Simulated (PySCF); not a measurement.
# One shape, several levels: triplet C6H6O

Wanted: a comparison of 4 runs (U-r2SCAN/6-31G*, UM06-L/6-31G*, UPBE0/6-31G*, UTPSS/6-31G*) of triplet C6H6O. 

Program for the calculation: PySCF 2.14.0.

5 further runs of the same task are left out: 5 set aside as unsound or not needed.

**1. The structure to begin with**

The species is C6H6O (13 atoms), meant as a triplet with charge 0. As SMILES of the parent species, `O=C1C=CC=CC1`. Geometry: relaxed at GFN2-xTB. That shape belongs to the parent species and isn't relaxed for this state.

Bond lengths: O1–C2 1.216 Å, C2–C3 1.458 Å, C3–C4 1.345 Å, C4–C5 1.436 Å, C5–C6 1.337 Å, C2–C7 1.517 Å, C6–C7 1.483 Å, C3–H8 1.080 Å, C4–H9 1.081 Å, C5–H10 1.080 Å, C6–H11 1.081 Å, C7–H12 1.096 Å, C7–H13 1.097 Å. Some angles: O1–C2–C3 122.7°, O1–C2–C7 121.0°, C3–C2–C7 116.4°, C2–C3–C4 122.3°, C3–C4–C5 122.0°, C4–C5–C6 120.5°, C5–C6–C7 122.4°, C2–C7–C6 116.5°, C2–C3–H8 116.1°, C4–C3–H8 121.6°.

**2. A single-point energy at U-r2SCAN/6-31G(d) (spherical functions) (run 1)**

Input file mol.xyz:

```xyz
13

O      0.545730    -2.521840     0.457450
C      0.272440    -1.347910     0.297570
C     -0.368300    -0.541770     1.329060
C     -0.672830     0.754850     1.142260
C     -0.384180     1.434010    -0.089560
C      0.206440     0.785700    -1.099280
C      0.591360    -0.643070    -1.007730
H     -0.590490    -1.047620     2.257520
H     -1.151260     1.321870     1.929060
H     -0.661110     2.473760    -0.178020
H      0.426190     1.284990    -2.032700
H      0.117440    -1.207630    -1.818920
H      1.668570    -0.745340    -1.186710
```

Input file input.py:

```python
from pyscf import gto, dft

mol = gto.M(
    atom='mol.xyz',
    verbose=4,
    max_memory=1860,
    spin=2,
    basis='6-31g*',
)

calc0 = dft.UKS(mol)
calc0.xc = 'r2scan'
calc0.grids.level = 5
calc0.conv_tol = 1e-10
calc0.kernel()
if not calc0.converged:
    calc0 = calc0.newton().run(calc0.mo_coeff, calc0.mo_occ)

e_final = calc0.e_tot
print(f'total energy: {e_final:.8f} hartree')
```

On the command line:

```console
$ OMP_NUM_THREADS=1 python input.py
```

The program printed:

```text
PySCF version 2.14.0

[... 65 lines left out ...]
[... the frontier-level lines of each cycle are left out ...]
[... 11 lines left out ...]
[... 11 lines left out ...]
[... 11 lines left out ...]
[... 11 lines left out ...]
[... 11 lines left out ...]
[... 11 lines left out ...]
[... 11 lines left out ...]
[... 11 lines left out ...]
[... 11 lines left out ...]
[... 5 lines left out ...]

cycle= 20 E= -307.16714314957  delta_E= -2.26e-09  |g|= 1.42e-05  |ddm|= 0.000239


cycle= 21 E= -307.167143150096  delta_E= -5.25e-10  |g|= 8.99e-06  |ddm|= 0.000153


cycle= 22 E= -307.167143150235  delta_E= -1.4e-10  |g|= 3.82e-06  |ddm|= 5.79e-05


cycle= 23 E= -307.167143150268  delta_E= -3.3e-11  |g|= 2.75e-06  |ddm|= 3.04e-05


Extra cycle  E= -307.167143150259  delta_E= 9.55e-12  |g|= 5.6e-06  |ddm|= 1.2e-05
converged SCF energy = -307.167143150259  <S^2> = 2.0173571  2S+1 = 3.0115492
total energy: -307.16714315 hartree
```

Run time: 3.8 min. Hardware: 1 thread of Intel Xeon Platinum 8175M at 2.50GHz (Skylake/Cascade Lake), shared host; peak memory 0.67 GiB.

**3. A single-point energy at UM06-L/6-31G(d) (spherical functions) (run 2)**

Input file input.py:

```python
from pyscf import gto, dft

system = gto.Mole()
system.atom = '''
O        0.545730      -2.521840       0.457450
C        0.272440      -1.347910       0.297570
C       -0.368300      -0.541770       1.329060
C       -0.672830       0.754850       1.142260
C       -0.384180       1.434010      -0.089560
C        0.206440       0.785700      -1.099280
C        0.591360      -0.643070      -1.007730
H       -0.590490      -1.047620       2.257520
H       -1.151260       1.321870       1.929060
H       -0.661110       2.473760      -0.178020
H        0.426190       1.284990      -2.032700
H        0.117440      -1.207630      -1.818920
H        1.668570      -0.745340      -1.186710
'''
system.charge = 0
system.max_memory = 1860
system.spin = 2
system.basis = '6-31g*'
system.verbose = 4
system.build()

mf = dft.UKS(system, xc='m06-l')
mf.conv_tol = 1e-10
mf.grids.level = 5
mf.kernel()
if not mf.converged:
    mf = mf.newton().run(mf.mo_coeff, mf.mo_occ)

e_final = mf.e_tot
print('E(%s) = %.9f' % ('M06-L', e_final))
```

On the command line:

```console
$ OMP_NUM_THREADS=1 python input.py
```

The program printed:

```text
PySCF version 2.14.0

[... 62 lines left out ...]
[... the frontier-level lines of each cycle are left out ...]
[... 11 lines left out ...]
[... 11 lines left out ...]
[... 11 lines left out ...]
[... 11 lines left out ...]
[... 11 lines left out ...]
[... 11 lines left out ...]
[... 11 lines left out ...]
[... 11 lines left out ...]
[... 5 lines left out ...]

cycle= 18 E= -307.303183415017  delta_E= -1.91e-09  |g|= 5.07e-05  |ddm|= 0.000411


cycle= 19 E= -307.303183417331  delta_E= -2.31e-09  |g|= 1.34e-05  |ddm|= 0.00051


cycle= 20 E= -307.303183417461  delta_E= -1.3e-10  |g|= 4.05e-06  |ddm|= 2.48e-05


cycle= 21 E= -307.30318341748  delta_E= -1.93e-11  |g|= 2.74e-06  |ddm|= 1.42e-05


Extra cycle  E= -307.303183417474  delta_E= 5.8e-12  |g|= 4.72e-06  |ddm|= 8.4e-06
converged SCF energy = -307.303183417474  <S^2> = 2.0133208  2S+1 = 3.0088674
E(M06-L) = -307.303183417
```

It took 3.5 min on 1 thread of Intel Xeon Platinum 8175M at 2.50GHz (Skylake/Cascade Lake), shared host; peak memory 0.67 GiB.

Run 3 isn't shown in full; the table further down has it.

**4. The energy at UTPSS/6-31G(d) (spherical functions) (run 4)**

Input file geometry.xyz:

```xyz
13
C6H6O
O      0.545730    -2.521840     0.457450
C      0.272440    -1.347910     0.297570
C     -0.368300    -0.541770     1.329060
C     -0.672830     0.754850     1.142260
C     -0.384180     1.434010    -0.089560
C      0.206440     0.785700    -1.099280
C      0.591360    -0.643070    -1.007730
H     -0.590490    -1.047620     2.257520
H     -1.151260     1.321870     1.929060
H     -0.661110     2.473760    -0.178020
H      0.426190     1.284990    -2.032700
H      0.117440    -1.207630    -1.818920
H      1.668570    -0.745340    -1.186710
```

Input file input.py:

```python
from pyscf import gto, dft

molecule = gto.Mole()
molecule.atom = 'geometry.xyz'
molecule.verbose = 3
molecule.max_memory = 1860
molecule.spin = 2
molecule.charge = 0
molecule.basis = '6-31g*'
molecule.build()

mf = dft.UKS(molecule, xc='tpss')
mf.conv_tol = 1e-10
mf.grids.level = 5
mf.kernel()
if not mf.converged:
    mf = mf.newton().run(mf.mo_coeff, mf.mo_occ)

energy = mf.e_tot
print(f'total energy: {energy:.8f} hartree')
```

On the command line:

```console
$ OMP_NUM_THREADS=1 python input.py
```

The program printed:

```text
WARN: HOMO -0.165125989690129 >= LUMO -0.291059239546283

WARN: HOMO 0.0389210393523558 >= LUMO -0.0279089982621086

WARN: HOMO -0.0733485581063946 >= LUMO -0.14558595375884

WARN: HOMO -0.12086037221699 >= LUMO -0.174841794621107

WARN: HOMO -0.118194941161204 >= LUMO -0.194232447261663

WARN: HOMO -0.110824306319848 >= LUMO -0.185706936745165

WARN: HOMO -0.107746364201852 >= LUMO -0.185859459620658

WARN: HOMO -0.112937229803767 >= LUMO -0.188213317686803

WARN: HOMO -0.114333365491029 >= LUMO -0.187972865510707

WARN: HOMO -0.112404303476536 >= LUMO -0.182417201691147

WARN: HOMO -0.116023529628503 >= LUMO -0.184141501019446

WARN: HOMO -0.115909788597965 >= LUMO -0.18415078496834

WARN: HOMO -0.115691133748934 >= LUMO -0.184154797385919

WARN: HOMO -0.115645628652636 >= LUMO -0.184230260455848

WARN: HOMO -0.11544756237969 >= LUMO -0.184277659692361

WARN: HOMO -0.115381433038512 >= LUMO -0.184320824502309

WARN: HOMO -0.115340008603394 >= LUMO -0.18431592748759

WARN: HOMO -0.11534491773661 >= LUMO -0.184302006596348

WARN: HOMO -0.115333108268073 >= LUMO -0.184314454969411

WARN: HOMO -0.115330258996331 >= LUMO -0.184314118692164

WARN: HOMO -0.115328012727384 >= LUMO -0.184312409029117

WARN: HOMO -0.115330115340861 >= LUMO -0.184315047350344

converged SCF energy = -307.394357618863  <S^2> = 2.0092996  2S+1 = 3.0061933
total energy: -307.39435762 hartree
```

Wall time 3.7 min (1 thread of Intel Xeon Platinum 8175M at 2.50GHz (Skylake/Cascade Lake), shared host); peak memory 0.67 GiB.

**5. All runs side by side**

```tsv
run	level	energy (Eh)	dipole moment (D)	HOMO energy (eV)	⟨S²⟩	wall time
1	U-r2SCAN/6-31G* (spherical functions)	-307.167143	3.51	-3.45	2.017	3.8 min
2	UM06-L/6-31G* (spherical functions)	-307.303183	3.53	-3.36	2.013	3.5 min
3	UPBE0/6-31G* (spherical functions)	-306.983948	3.56	-4.15	2.018	1.8 min
4	UTPSS/6-31G* (spherical functions)	-307.394358	3.23	-3.14	2.009	3.7 min
```

**6. What came out**

```
                                 quantity          value
                      run 4: total energy  -307.39436 Eh
                     run 4: dipole moment         3.23 D
run 4: HOMO energy (highest over α and β)       -3.14 eV
                              run 4: ⟨S²⟩          2.009
```

What this shows: The dipole moment (its size) runs from 3.23 D (UTPSS/6-31G*) to 3.56 D (UPBE0/6-31G*). Totals of different functionals can't be ranked against each other. All runs together took 13 min, the longest 3.8 min.
